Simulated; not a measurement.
# Mg5NiTe6: what a guessed cell relaxes into, part 2 of 3

Aim: relax a trial structure of Mg5NiTe6 and see where it ends.

DFT PBE, scalar-relativistic, plane waves, PAW.

### 3 A loose first relaxation

Contents of input.yaml:

```yaml
crystal:
  lattice:
    - [4.41460661, 0.0, 0.0]
    - [-2.2073033, 3.82316147, 0.0]
    - [0.0, 0.0, 17.91949292]
  atoms:
    - { symbol: Mg, position: [0.0, 0.0, 0.66666667] }
    - { symbol: Mg, position: [0.0, 0.0, 0.33333333] }
    - { symbol: Mg, position: [0.0, 0.0, 0.83333333] }
    - { symbol: Mg, position: [0.0, 0.0, 0.16666667] }
    - { symbol: Mg, position: [0.0, 0.0, 0.5] }
    - { symbol: Ni, position: [0.0, 0.0, 0.0], spin: 2.0 }
    - { symbol: Te, position: [0.33333333, 0.66666667, 0.75] }
    - { symbol: Te, position: [0.33333333, 0.66666667, 0.08333333] }
    - { symbol: Te, position: [0.33333333, 0.66666667, 0.41666667] }
    - { symbol: Te, position: [0.66666667, 0.33333333, 0.91666667] }
    - { symbol: Te, position: [0.66666667, 0.33333333, 0.25] }
    - { symbol: Te, position: [0.66666667, 0.33333333, 0.58333333] }
basis:
  ecutwfc: 420
kpoints:
  mp_grid: { grid: [6, 6, 1] }
hamiltonian:
  xc: pbe
scf:
  occupations: { method: gaussian, width: 0.1 }
  lower_state_search: "off"
output:
  forces: true
  stress: true
  eigenvalues: true
  populations: true
magnetization:
  spin_polarized: true
relax:
  adjacent_minimum: "off"
  f_tol: 0.04
  max_steps: 70
  cell: { stress_tol: 0.4 }
```

The run is started by

```bash
$ dft run input.yaml --threads 1 --pin off --max-ram 2560MiB --backend cpu --events-out ev --progress --plain --runs-dir out
```

The log of the run:

```text
Warning: RAYON_NUM_THREADS=1 ignored (pool sized by the plan → 1); use --threads N
Engine: dft, x86_64-unknown-linux-gnu
Pseudopotentials: kind: paw
Pseudopotential: Mg, paw, valence charge 10, recommended cutoff 420 eV (normal), Mg.paw
Pseudopotential: Ni, paw, valence charge 18, recommended cutoff 420 eV (normal), Ni.paw
Pseudopotential: Te, paw, valence charge 16, recommended cutoff 420 eV (normal), Te.paw
Functional definition: PBE
  parameter kappa = 0.804
  parameter beta = 0.06672455060314922
  exchange = pbe_x(kappa = kappa, mu = beta*pi^2/3)
  correlation = pbe_c(beta = beta)
Crystal: 12 atoms, lattice volume = 302.441 Å³
Basis set: ecut = 420 eV, 5945 PW (Γ), exchange–correlation on 60×60×240 points (8 copies of the dense FFT grid, shifted against one another)
Bands: 100, of which v1, the nominal top of the filled ones, is band 82 counted from 1 (81 counted from 0)
Symmetry: 12 space group operations
Space group: P-3m1 (ITA 164), of the structure as read, at distance tolerance 6.7e-5 Å
Magnetic group: BNS 164.85 (UNI 1315), of the structure as read, at distance tolerance 6.7e-5 Å
k-points: 7 of 36
Non-local potential: Mg, projectors of the file, l = 0: 3, l = 1: 2, l = 2: 1
Non-local potential: Ni, projectors of the file, l = 0: 3, l = 1: 2, l = 2: 3, l = 3: 1
Non-local potential: Te, projectors of the file, l = 0: 2, l = 1: 2, l = 2: 2, l = 3: 2
PAW form: soft (Blöchl's): semilocal exchange-correlation on the pseudo side does not see the compensation charge
PAW one-centre angular grid: Mg, 110 points (default); XC on 64 Gauss nodes
PAW one-centre angular grid: Ni, 590 points (default); XC on 64 Gauss nodes
PAW one-centre angular grid: Te, 590 points (default); XC on 64 Gauss nodes
Initial density: superposition of atomic densities (chi_scale 0.1, normalization cell, long waves 29 % of neutral atoms (reshape's long-wave potential 1.29 eV rms, cloud 2.79 Å wide))
Starting moments: Σ|m| = 2 μB on 1 of 12 sites
Initial wavefunctions: pseudopotential atomic-orbital guess
Functional: x = pbe(κ = 0.804, μ = 0.2195149727645171), c = pbe(β = 0.06672455060314922)
SCF iter   1: F=—  HF=-57345.248868 eV  |F-HF|=—  |Δ(HF+E_count)|=         —  Δρ=3.15e-2 (↑1.87e-2 ↓3.15e-2)  dr2=8.99e0  dr2_m=1.34e0  M=1.741 μB ∫|m|=1.798 μB  β_m=0.30  ethr=3.10e-3  ⟨swp⟩=8.4  Hψ=5915  notcnv=0  defer=15
preconditioner: auto → Kerker (q_TF=auto, 2.464 Å⁻¹)  [metal: Δε(μ)=0.005 eV  Ē_g=8.057 eV  σ=0.100 eV  W_gap=0.03  n_scr=80 (ndim 8)  ℏωp=16.0 eV  f_vac=0.001  D(μ)=4.54/eV (n_scr^D=14)]
spin=Collinear: Kerker preconditioning applied to the charge; magnetization (m = ρ↑ − ρ↓) channel mixes plain (no charge-response kernel on spin).
SCF iter   2: F=—  HF=-57345.196091 eV  |F-HF|=—  |Δ(HF+E_count)|=   5.28e-2  Δρ=2.12e-2 (↑2.12e-2 ↓1.71e-2)  dr2=7.22e0  dr2_m=6.94e-1  M=1.923 μB ∫|m|=1.999 μB  β_m=0.30  ethr=3.10e-3  ⟨swp⟩=1.8  Hψ=1657  notcnv=0  defer=55
SCF iter   3: F=—  HF=-57345.190604 eV  |F-HF|=—  |Δ(HF+E_count)|=   5.49e-3  Δρ=3.35e-2 (↑1.47e-2 ↓3.35e-2)  dr2=4.10e0  dr2_m=1.46e0  M=1.930 μB ∫|m|=2.007 μB  β_m=0.30  ethr=3.10e-3  ⟨swp⟩=2.0  Hψ=1455  notcnv=0  defer=55
Mixer restart at iter 3: flushing history
spin-set hold released at iteration 3 (the charge has settled, or the pull on large starting moments outlasts its swing): the magnetisation degrees of freedom join the quasi-Newton model from the next iteration; the mixer history was flushed
SCF iter   4: F=—  HF=-57345.232624 eV  |F-HF|=—  |Δ(HF+E_count)|=   4.20e-2  Δρ=1.58e-2 (↑1.58e-2 ↓8.85e-3)  dr2=4.39e0  dr2_m=2.24e-1  M=1.992 μB ∫|m|=2.084 μB  β_m=0.34  ethr=2.50e-3  ⟨swp⟩=2.0  Hψ=1801  notcnv=0  defer=135
SCF iter   5: F=—  HF=-57345.253519 eV  |F-HF|=—  |Δ(HF+E_count)|=   2.09e-2  Δρ=2.60e-2 (↑6.62e-3 ↓2.60e-2)  dr2=3.00e0  dr2_m=6.50e-1  M=1.936 μB ∫|m|=2.023 μB  β_m=0.19  ethr=2.50e-3  ⟨swp⟩=2.0  Hψ=1537  notcnv=0  defer=134
SCF iter   6: F=—  HF=-57345.172515 eV  |F-HF|=—  |Δ(HF+E_count)|=   8.10e-2  Δρ=5.39e-3 (↑5.39e-3 ↓4.22e-3)  dr2=2.06e0  dr2_m=3.79e-2  M=2.000 μB ∫|m|=2.093 μB  β_m=0.29  ethr=1.83e-3  ⟨swp⟩=2.0  Hψ=1720  notcnv=0  defer=144
SCF iter   7: F=—  HF=-57345.047026 eV  |F-HF|=—  |Δ(HF+E_count)|=   1.25e-1  Δρ=2.48e-3 (↑1.69e-3 ↓2.48e-3)  dr2=6.17e-1  dr2_m=7.96e-3  M=1.994 μB ∫|m|=2.097 μB  β_m=0.38  ethr=1.25e-3  ⟨swp⟩=2.0  Hψ=1428  notcnv=0  defer=146
SCF iter   8: F=—  HF=-57344.998688 eV  |F-HF|=—  |Δ(HF+E_count)|=   4.83e-2  Δρ=3.54e-3 (↑1.89e-3 ↓3.54e-3)  dr2=1.97e-1  dr2_m=5.27e-3  M=1.961 μB ∫|m|=2.072 μB  β_m=0.54  ethr=3.76e-4  ⟨swp⟩=2.2  Hψ=1658  notcnv=0  defer=144
SCF iter   9: F=—  HF=-57344.990724 eV  |F-HF|=—  |Δ(HF+E_count)|=   7.96e-3  Δρ=1.94e-3 (↑7.35e-4 ↓1.94e-3)  dr2=4.39e-2  dr2_m=2.25e-3  M=1.943 μB ∫|m|=2.049 μB  β_m=0.77  ethr=1.20e-4  ⟨swp⟩=1.4  Hψ=1314  notcnv=0  defer=144
SCF iter  10: F=—  HF=-57344.990867 eV  |F-HF|=—  |Δ(HF+E_count)|=   1.43e-4  Δρ=3.23e-3 (↑8.44e-4 ↓3.23e-3)  dr2=4.85e-2  dr2_m=4.20e-3  M=1.934 μB ∫|m|=2.037 μB  β_m=0.88  ethr=2.68e-5  ⟨swp⟩=2.0  Hψ=1340  notcnv=0  defer=144
SCF iter  11: F=—  HF=-57344.988470 eV  |F-HF|=—  |Δ(HF+E_count)|=   2.40e-3  Δρ=1.10e-3 (↑1.85e-4 ↓1.10e-3)  dr2=5.73e-3  dr2_m=6.71e-4  M=1.943 μB ∫|m|=2.045 μB  β_m=0.94  ethr=2.68e-5  ⟨swp⟩=2.1  Hψ=1717  notcnv=0  defer=141
SCF iter  12: F=—  HF=-57344.988537 eV  |F-HF|=—  |Δ(HF+E_count)|=   6.66e-5  Δρ=9.23e-4 (↑2.41e-4 ↓9.23e-4)  dr2=4.02e-3  dr2_m=3.42e-4  M=1.943 μB ∫|m|=2.045 μB  β_m=0.93  ethr=3.50e-6  ⟨swp⟩=2.0  Hψ=1566  notcnv=0  defer=141
SCF iter  13: F=—  HF=-57344.988324 eV  |F-HF|=—  |Δ(HF+E_count)|=   2.13e-4  Δρ=4.32e-4 (↑1.16e-4 ↓4.32e-4)  dr2=1.13e-3  dr2_m=7.44e-5  M=1.941 μB ∫|m|=2.043 μB  β_m=0.97  ethr=2.45e-6  ⟨swp⟩=2.0  Hψ=1632  notcnv=0  defer=141
SCF iter  14: F=—  HF=-57344.988280 eV  |F-HF|=—  |Δ(HF+E_count)|=   4.42e-5  Δρ=2.78e-4 (↑6.65e-5 ↓2.78e-4)  dr2=4.52e-4  dr2_m=3.27e-5  M=1.941 μB ∫|m|=2.044 μB  β_m=0.98  ethr=6.87e-7  ⟨swp⟩=1.8  Hψ=1376  notcnv=0  defer=141
SCF iter  15: F=—  HF=-57344.988248 eV  |F-HF|=—  |Δ(HF+E_count)|=   3.14e-5  Δρ=5.99e-5 (↑1.50e-5 ↓5.99e-5)  dr2=2.41e-5  dr2_m=1.55e-6  M=1.942 μB ∫|m|=2.044 μB  β_m=0.99  ethr=2.76e-7  ⟨swp⟩=1.4  Hψ=1280  notcnv=0  defer=141
SCF iter  16: F=—  HF=-57344.988242 eV  |F-HF|=—  |Δ(HF+E_count)|=   6.21e-6  Δρ=4.27e-6 (↑4.27e-6 ↓4.14e-6)  dr2=6.02e-7  dr2_m=2.95e-9  M=1.942 μB ∫|m|=2.044 μB  β_m=0.98  ethr=1.47e-8  ⟨swp⟩=2.0  Hψ=1465  notcnv=0  defer=141
SCF iter  17: F=—  HF=-57344.988242 eV  |F-HF|=—  |Δ(HF+E_count)|=   7.97e-8  Δρ=1.86e-6 (↑1.86e-6 ↓1.75e-6)  dr2=1.02e-7  dr2_m=1.80e-10  M=1.942 μB ∫|m|=2.044 μB  β_m=0.99  ethr=3.67e-10  ⟨swp⟩=2.0  Hψ=2211  notcnv=0  defer=141
iter 18 did not close the SCF: its close was put off until two iterations running show no level that it waits for move by more than its bar (scf_convergence_deferred on its scf_iter line)
SCF iter  18: F=-57344.988242 eV  HF=-57344.988242 eV  |F-HF|=5.12e-9  |Δ(HF+E_count)|=  2.26e-10  Δρ=1.15e-6 (↑8.44e-7 ↓1.15e-6)  dr2=1.46e-8  dr2_m=1.12e-9  M=1.942 μB ∫|m|=2.044 μB  β_m=1.00  ethr=6.10e-11  ⟨swp⟩=12.9  Hψ=6688  notcnv=0
iter 19 did not close the SCF: its close was put off until two iterations running show no level that it waits for move by more than its bar (scf_convergence_deferred on its scf_iter line)
SCF iter  19: F=-57344.988242 eV  HF=-57344.988242 eV  |F-HF|=6.66e-9  |Δ(HF+E_count)|=  9.24e-10  Δρ=2.41e-7 (↑2.41e-7 ↓2.37e-7)  dr2=7.37e-9  dr2_m=5.40e-12  M=1.942 μB ∫|m|=2.044 μB  β_m=0.98  ethr=8.90e-12  ⟨swp⟩=1.9  Hψ=3494  notcnv=0
SCF iter  20: F=-57344.988242 eV  HF=-57344.988242 eV  |F-HF|=2.98e-8  |Δ(HF+E_count)|=  9.39e-10  Δρ=2.36e-6 (↑5.37e-7 ↓2.36e-6)  dr2=3.07e-8  dr2_m=2.41e-9  M=1.942 μB ∫|m|=2.044 μB  ethr=4.49e-12  ⟨swp⟩=1.0  Hψ=3764  notcnv=0
SCF 1 converged in 20 iterations: F = -57344.988242 eV  dr2 = 3.07e-8
relax step   1: F+E_penalty+E_count = -57344.98824216 eV  Δ(F+E_penalty+E_count) = +0.000e0 eV  max|allowed force component| = 9.627e-1 eV/Å  Δτ_max = 0.0000 Å  P = +0.948 GPa  Ω = 302.441 Å³  (20 SCF iters, dr2 threshold 1.00e-7 eV, accepted)
[... 19 lines left out ...]
relax step   2: F+E_penalty+E_count = -57345.89557596 eV  Δ(F+E_penalty+E_count) = -9.073e-1 eV  max|allowed force component| = 2.659e-1 eV/Å  Δτ_max = 0.1950 Å  P = -0.103 GPa  Ω = 306.876 Å³  energy of the carried Pulay correction = -5.354e-4 eV  (9 SCF iters, dr2 threshold 1.20e-6 eV, accepted)
[... 24 lines left out ...]
relax step   3: F+E_penalty+E_count = -57346.26186150 eV  Δ(F+E_penalty+E_count) = -3.663e-1 eV  max|allowed force component| = 8.255e-2 eV/Å  Δτ_max = 0.1233 Å  P = +0.180 GPa  Ω = 304.870 Å³  energy of the carried Pulay correction = -2.943e-4 eV  (14 SCF iters, dr2 threshold 1.20e-6 eV, accepted)
[... 14 lines left out ...]
relax step   4: F+E_penalty+E_count = -57346.27765201 eV  Δ(F+E_penalty+E_count) = -1.579e-2 eV  max|allowed force component| = 5.456e-2 eV/Å  Δτ_max = 0.0116 Å  P = +0.065 GPa  Ω = 305.431 Å³  energy of the carried Pulay correction = -3.618e-4 eV  (8 SCF iters, dr2 threshold 1.20e-6 eV, accepted)
[... 13 lines left out ...]
relax step   5: F+E_penalty+E_count = -57346.27859104 eV  Δ(F+E_penalty+E_count) = -9.390e-4 eV  max|allowed force component| = 1.078e-2 eV/Å  Δτ_max = 0.0084 Å  P = -0.004 GPa  Ω = 305.844 Å³  energy of the carried Pulay correction = -4.116e-4 eV  (7 SCF iters, dr2 threshold 1.86e-7 eV, accepted)
[... 15 lines left out ...]
relax step   6: F+E_penalty+E_count = -57346.28209884 eV  Δ(F+E_penalty+E_count) = -3.508e-3 eV  max|allowed force component| = 1.090e-2 eV/Å  Δτ_max = 0.0000 Å  P = +0.028 GPa  Ω = 305.844 Å³  stress off target by 7.84e-2 GPa  SCF on the basis re-selected at this cell (its energy is not comparable with the rows above)  (9 SCF iters)
basis re-selected at this cell: Δ(F+E_penalty+E_count) = -3.508e-3 eV, ΔP = +0.032 GPa vs the last step (what re-selecting the basis moved, of the pressure what is left beyond the Pulay correction that the steps carried, after the strain that the cell walked since its last selection, with what the two solves' SCF thresholds leave and, on support functions, any second-order correction that the steps lacked; it is no measure of the basis error at this ecutwfc). The dense FFT grid was sized anew with the basis: this SCF ran on 30×30×135 points, the steps before it on 30×30×120, so part of this shift can come from that change (see relax.cell in the input reference). This SCF's stress stands 7.84e-2 GPa from its target on what of the cell is left free (relax.cell.stress_tol is 4.00e-1 GPa) and its largest allowed force component is 1.09e-2 eV/Å (relax.f_tol is 4.00e-2 eV/Å): within both
SCF converged after 9 iterations
Magnetization: 1.9523 μB (82.9761 up, 81.0239 down)
Absolute magnetization: 2.0508 μB (∫|ρ↑−ρ↓|, with the PAW one-centre terms)
Spin contamination: 0.0084 ħ² per cell (⟨S²⟩ above its minimum at these occupations)
Per-site moments (μB) at R_I (Å): [(0.00700489524214483, 1.2285079300678157), (0.007004895242145168, 1.228507930067815), (0.034380797003804586, 1.2245298124994586), (0.034380797003805114, 1.2245298124994597), (0.0018023527201639776, 1.2293222413912512), (1.045450223597405, 1.1485802097538622), (0.030553551928116637, 1.2285079300678157), (0.18487671408652584, 1.1485802097538622), (0.008880492676519337, 1.2293222413912512), (0.18487671408652623, 1.1485802097538629), (0.030553551928116648, 1.228507930067815), (0.008880492676519492, 1.2293222413912512)]
Free energy (F): -57346.282099 eV
Harris-Foulkes:  -57346.282099 eV  (|F-HF|=1.61e-9)
Internal energy: -57346.275848 eV  (E = F + TS)
E sigma→0 (E₀):  -57346.278974 eV
Entropy (-TS):   -0.006250 eV (-0.521 meV/atom)
Fermi energy:    8.778316 eV
--- Per-component energies (eV) ---
  E_band       = -3658.264404
  E_kinetic    = 1747.142109
  E_local      = -22577.330870  (includes V_loc(G=0)·N_el)
  E_nonlocal   = -738.939678
  E_hartree    = 10900.757956
  E_xc         = -975.858391
  E_vxc        = -922.098929  (∫ρ·V_xc dr)
  E_paw        = -31078.571205  (= ΣΔE_a)
  E_vpaw       = -2968.551749  (= ΣTr[D̂ρ^β])
  E_aug_tail   = -0.000654  (compensation charges beyond the density's cutoff)
  E_ewald      = -14623.475114
  E_smearing   = -0.006250  (= −TS)
  E_closure    = -0.000000  (closes the sum)
  Σ components = -57346.282099   (vs F -57346.282099, Δ=0.00e0)
--- Forces (eV/Å), atoms counted from 1 ---
  atom   1  Mg    -0.00000000     0.00000000    -0.00509993
  atom   2  Mg     0.00000000    -0.00000000     0.00509993
  atom   3  Mg    -0.00000000     0.00000000    -0.01090392
  atom   4  Mg     0.00000000    -0.00000000     0.01090392
  atom   5  Mg     0.00000000     0.00000000     0.00000000
  atom   6  Ni     0.00000000     0.00000000     0.00000000
  atom   7  Te    -0.00000000     0.00000000     0.00873552
  atom   8  Te    -0.00000000     0.00000000     0.00834714
  atom   9  Te    -0.00000000    -0.00000000    -0.00015562
  atom  10  Te     0.00000000     0.00000000    -0.00834714
  atom  11  Te     0.00000000    -0.00000000    -0.00873552
  atom  12  Te     0.00000000     0.00000000     0.00015562
  max |Σ_I F_I| component: 3.79e-18 eV/Å
--- Stress (GPa, compression-positive) ---
        0.002872       0.000000       0.000000
        0.000000       0.002872       0.000000
        0.000000       0.000000       0.078366
  P = ⅓ Tr σ = 0.0280 GPa (0.280 kbar)
--- Band table (eV; the first three rows and the last of 14) ---
  k-point 0 ↑: bands = ["-95.1752", "-67.9251", "-67.9115", "-67.9115", "-67.8003", "-67.8003", "-55.5862", "-55.5862", "-55.5430", "-34.6797", "-34.6797", "-34.6759", "-34.6661", "-34.6661", "-34.6661", "-34.6661", "-34.6621", "-34.6617", "-34.5577", "-34.5577", "-34.5577", "-34.5577", "-34.5468", "-34.5468", "-27.8864", "-27.8864", "-27.8853", "-27.8853", "-27.8707", "-27.8707", "-27.8652", "-27.8652", "-27.8579", "-27.8566", "-27.6175", "-27.6175", "-27.6175", "-27.6175", "-27.6135", "-27.6135", "-27.6106", "-27.6106", "-27.6097", "-27.6097", "-27.6052", "-27.6052", "-27.6052", "-27.6052", "-27.6048", "-27.6044", "-27.6027", "-27.6027", "-27.6026", "-27.6026", "-3.6980", "-3.1680", "-3.0531", "-2.5786", "-2.4673", "-2.0969", "3.2457", "4.1645", "4.3179", "5.1779", "5.1779", "6.1864", "6.5291", "6.5291", "6.6107", "6.9959", "7.6692", "7.6692", "7.7078", "7.7078", "7.8788", "7.8788", "7.8987", "7.8987", "8.0241", "8.0241", "8.4708", "8.6885", "8.6885", "10.1825", "11.0112", "11.0960", "11.1881", "11.3574", "11.3712", "13.1663", "13.1663", "13.2636", "13.2636", "13.4850", "13.4850", "13.5366", "13.5758", "13.5758", "13.6167", "13.6167"]
[... 3 lines left out ...]
--- Relaxed structure (5 steps of the walk, 5 accepted, 1 SCFs on fresh bases) ---
  F+E_penalty+E_count = -57346.28209884 eV   max|allowed force component| = 1.090e-2 eV/Å   (the final SCF, on the basis selected at the relaxed cell)
  cell:  # Å, volume = 305.8443 Å³
    - [4.210141348226237, -2.7530496742003807e-9, -5.158128181951393e-34]
    - [-2.105070671728907, 3.646089362463712, 1.2128401398894752e-26]
    - [-7.19803767292595e-33, 5.684687427058667e-26, 19.92399318708828]
  atoms:
    - { symbol: Mg, position: [7.4536852963585e-28, 1.4907368343456716e-27, 0.6732381280233597] }
    - { symbol: Mg, position: [-7.453687278774632e-28, -1.4907372768788942e-27, 0.32676187197664025] }
    - { symbol: Mg, position: [1.4710411951074543e-27, 2.9420840646771437e-27, 0.8463026061680651] }
    - { symbol: Mg, position: [-1.4710419327011633e-27, -2.94208384813323e-27, 0.15369739383193504] }
    - { symbol: Mg, position: [2.484338749525304e-34, 1.2243981874560453e-36, 0.5] }
    - { symbol: Ni, position: [6.819413943106892e-35, -2.9735432997360957e-36, -1.3310894399282537e-19] }
    - { symbol: Te, position: [0.33333333333333326, 0.6666666666666666, 0.7596077968665691] }
    - { symbol: Te, position: [0.33333333333333326, 0.6666666666666666, 0.06816816764056557] }
    - { symbol: Te, position: [0.33333333333333326, 0.6666666666666666, 0.41345896707556656] }
    - { symbol: Te, position: [0.6666666666666665, 0.3333333333333333, 0.9318318323594343] }
    - { symbol: Te, position: [0.6666666666666665, 0.3333333333333333, 0.24039220313343096] }
    - { symbol: Te, position: [0.6666666666666665, 0.3333333333333333, 0.5865410329244335] }
--- Löwdin populations: 12 sites ---
  site symbol       q [e]    m [muB]
     0     Mg      8.6563     0.0048
     1     Mg      8.6563     0.0048
     2     Mg      8.6655     0.0191
     3     Mg      8.6655     0.0191
     4     Mg      8.6532     0.0006
     5     Ni     17.4728     0.9887
     6     Te     17.1340     0.0433
     7     Te     16.7109     0.3837
     8     Te     17.1519     0.0122
     9     Te     16.7109     0.3837
    10     Te     17.1340     0.0433
    11     Te     17.1519     0.0122
  spilling = 0.007542 (of n_electrons = 164.000000)
```

It took 7 min on 1 thread of Intel Xeon at 2.50GHz (Skylake/Cascade Lake), shared host; peak memory 0.87 GiB.

The steps of the relaxation:

```
step  energy from step 1 (eV/cell)  largest force component (eV/Å)  pressure (GPa)  volume (Å³)
   1                        0.0000                          0.9627            0.95       302.44
   2                       -0.9073                          0.2659           -0.10       306.88
   3                       -1.2736                          0.0826            0.18       304.87
   4                       -1.2894                          0.0546            0.06       305.43
   5                       -1.2903                          0.0108            0.00       305.84
   6                       -1.2939                          0.0109            0.03       305.84
```

Step 1 is the start. Step 6 repeats the geometry before it on a plane-wave basis chosen anew for that cell, so its energy need not be comparable with the rows above.

|  | before | after | change |
| --- | --- | --- | --- |
| a (Å) | 4.415 | 4.210 | -4.6 % |
| b (Å) | 4.415 | 4.210 | -4.6 % |
| c (Å) | 17.919 | 19.924 | +11.2 % |
| volume (Å³/atom) | 25.20 | 25.49 | +1.1 % |
| shortest distance (Å) | 2.954 | 2.784 | -5.7 % |
| space group (0.01 Å) | P-3m1 | P-3m1 | same |

The run keeps the 12 symmetry operations of the start, so it could not have lowered the symmetry.

By site:

| atom | moment in the atom's sphere (μB) | Löwdin electrons |
| --- | --- | --- |
| Mg1 | 0.01 | 8.66 |
| Mg2 | 0.01 | 8.66 |
| Mg3 | 0.03 | 8.67 |
| Mg4 | 0.03 | 8.67 |
| Mg5 | 0.00 | 8.65 |
| Ni6 | 1.05 | 17.47 |
| Te7 | 0.03 | 17.13 |
| Te8 | 0.18 | 16.71 |
| Te9 | 0.01 | 17.15 |
| Te10 | 0.18 | 16.71 |
| Te11 | 0.03 | 17.13 |
| Te12 | 0.01 | 17.15 |

The Löwdin counts miss 1.24 of the 164 electrons, which the atomic orbitals do not span, so they are no charges.

[end of part 2 of 3]
